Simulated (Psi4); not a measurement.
# SiHClOF (SMILES O[Si](F)Cl) at UPBE/3-21G (sweep point 2)

What is the vertical ionisation energy of SiHClOF at UPBE/3-21G (sweep point 2)? 

Program for the calculation: Psi4 1.11.

## (1) The structure to begin with

SiHClOF: 5 atoms, total charge 0, spin state doublet. SMILES: `O[Si](F)Cl`. The coordinates come from a PBE0-D4/def2-TZVP relaxation. This is one conformer, not always the lowest.

Bond lengths: O1–Si2 1.630 Å, Si2–F3 1.596 Å, Si2–Cl4 2.040 Å, O1–H5 0.960 Å. Angles: O1–Si2–F3 109.7°, O1–Si2–Cl4 106.8°, F3–Si2–Cl4 108.8°, Si2–O1–H5 117.9°.

## (2) The energy at UPBE/3-21G (sweep point 2)

The input, calc.in:

```
memory 1600 MB

molecule mol {
  0 2
  O     -0.00661404     2.15674443    -0.02551130
  Si     0.14796556    -0.80634614     0.80445641
  F      1.85098674    -2.32833156    -1.16558307
  Cl    -3.44893915    -2.18773593     0.66745127
  H      1.55070926     3.02658536    -0.35867002
  units au
  symmetry c1
}

set basis 3-21G
set reference uks
set puream true
set scf_type pk
set dft_radial_points 99
set dft_spherical_points 590
set maxiter 150

energy('pbe')
```

Run with:

```
$ psi4 calc.in calc.out -n 1
```

calc.out:

```text
[...]
  Running in c1 symmetry.
[...]
  Nuclear repulsion =  217.611250544756160
[...]
  Multiplicity = 2
[...]
  Nalpha       = 25
  Nbeta        = 24
[...]
    Number of basis functions: 46
[...]
   @UKS iter   1:  -920.02879468934157   -2.28488e-02   1.48694e-02 DIIS/ADIIS
[...]
   @UKS iter   9:  -920.19103932143469   -6.29169e-08   6.41296e-07 DIIS
[...]
   @S^2 Observed:                7.507787021E-01
[...]
    Orbital Energies [Eh]
    ---------------------
    Alpha Occupied:
       1A    -99.959850     2A    -65.052966     3A    -24.150354
       4A    -18.707152     5A     -9.109688     6A     -6.945898
       7A     -6.935556     8A     -6.935086     9A     -5.125589
      10A     -3.538994    11A     -3.537475    12A     -3.535768
      13A     -1.100604    14A     -0.968424    15A     -0.782056
      16A     -0.544922    17A     -0.457938    18A     -0.405016
      19A     -0.387122    20A     -0.362010    21A     -0.332455
      22A     -0.314433    23A     -0.299717    24A     -0.293778
      25A     -0.195330
    Alpha Virtual:
[...]
  @UKS Final Energy:  -920.19103932143469
   => Energetics <=
    Nuclear Repulsion Energy =            217.6112505447561603
    One-Electron Energy =               -1707.7054678563374637
    Two-Electron Energy =                 637.9475932426271356
    DFT Exchange-Correlation Energy =     -68.0444152524804906
    Empirical Dispersion Energy =           0.0000000000000000
    VV10 Nonlocal Energy =                  0.0000000000000000
    Total Energy =                       -920.1910393214346868
[...]
 Multipole Moments:
 ------------------------------------------------------------------------------------
     Multipole            Electronic (a.u.)      Nuclear  (a.u.)        Total (a.u.)
 ------------------------------------------------------------------------------------
 L = 1.  Multiply by 2.5417464519 to convert [e a0] to [Debye]
 Dipole X            :         -0.0673861            1.1356705            1.0682844
 Dipole Y            :         -2.5072084            3.2137269            0.7065184
 Dipole Z            :         -0.1056889            0.1995461            0.0938572
 Magnitude           :                                                    1.2842153
[...]
```

It took 5.4 s on 1 thread of Intel Xeon 6975P-C (Granite Rapids), shared host; peak memory 0.48 GiB.

## (3) The singlet cation, same level

The input, job.in:

```
memory 1.6 GB

molecule mol {
  1 1
  O     -0.00661404     2.15674443    -0.02551130
  Si     0.14796556    -0.80634614     0.80445641
  F      1.85098674    -2.32833156    -1.16558307
  Cl    -3.44893915    -2.18773593     0.66745127
  H      1.55070926     3.02658536    -0.35867002
  units au
  symmetry c1
}

set basis 3-21G
set puream true
set scf_type pk
set dft_radial_points 99
set dft_spherical_points 590

E = energy('pbe')
print_variables()
```

Run with:

```
$ psi4 -i job.in -o job.out -n 1
```

job.out:

```text
[...]
  Running in c1 symmetry.
[...]
  Nuclear repulsion =  217.611250544756160
[...]
  Multiplicity = 1
[...]
  Nalpha       = 24
  Nbeta        = 24
[...]
    Number of basis functions: 46
[...]
   @RKS iter   1:  -919.68965854067369    3.16287e-01   1.39149e-02 ADIIS/DIIS
[...]
   @RKS iter  10:  -919.86701339097635   -6.67493e-08   6.64639e-07 DIIS
[...]
    Orbital Energies [Eh]
    ---------------------
    Doubly Occupied:
       1A   -100.223483     2A    -65.366557     3A    -24.426476
       4A    -18.988638     5A     -9.371605     6A     -7.210403
       7A     -7.196671     8A     -7.194905     9A     -5.433970
      10A     -3.847159    11A     -3.845503    12A     -3.845468
      13A     -1.364698    14A     -1.232489    15A     -1.034994
      16A     -0.802094    17A     -0.714268    18A     -0.657453
      19A     -0.642360    20A     -0.614523    21A     -0.588532
      22A     -0.566599    23A     -0.540631    24A     -0.535490
[...]
  @RKS Final Energy:  -919.86701339097635
   => Energetics <=
    Nuclear Repulsion Energy =            217.6112505447561603
    One-Electron Energy =               -1694.4930120160918250
    Two-Electron Energy =                 624.6598987495430038
    DFT Exchange-Correlation Energy =     -67.6451506691836499
    Empirical Dispersion Energy =           0.0000000000000000
    VV10 Nonlocal Energy =                  0.0000000000000000
    Total Energy =                       -919.8670133909763535
[...]
 Multipole Moments:
 ------------------------------------------------------------------------------------
     Multipole            Electronic (a.u.)      Nuclear  (a.u.)        Total (a.u.)
 ------------------------------------------------------------------------------------
 L = 1.  Multiply by 2.5417464519 to convert [e a0] to [Debye]
 Dipole X            :          0.2861768            1.1356705            1.4218473
 Dipole Y            :         -2.3096043            3.2137269            0.9041225
 Dipole Z            :          0.5461093            0.1995461            0.7456554
 Magnitude           :                                                    1.8425768
[...]
```

Wall time 4.2 s (1 thread of Intel Xeon 6975P-C (Granite Rapids), shared host); peak memory 0.48 GiB.

## (4) Outcome

Level: UPBE/3-21G (sweep point 2).

| quantity | value |
| --- | --- |
| doublet SiHClOF: total energy | -920.19104 Eh |
| doublet SiHClOF: dipole moment | 3.26 D |
| doublet SiHClOF: HOMO energy (highest over α and β) | -5.32 eV |
| doublet SiHClOF: LUMO energy (lowest over α and β) | -4.08 eV |
| doublet SiHClOF: ⟨S²⟩ | 0.751 |
| singlet cation: total energy | -919.86701 Eh |
| singlet cation: HOMO energy | -14.57 eV |
| singlet cation: LUMO energy | -12.26 eV |
| singlet cation: HOMO–LUMO gap | 2.32 eV |
| vertical ionisation energy (to the singlet cation) | 8.817 eV |

What this shows: Removing an electron at fixed nuclei costs 8.82 eV (203 kcal/mol). Only the singlet of the ionised species was computed; a triplet could lie lower.
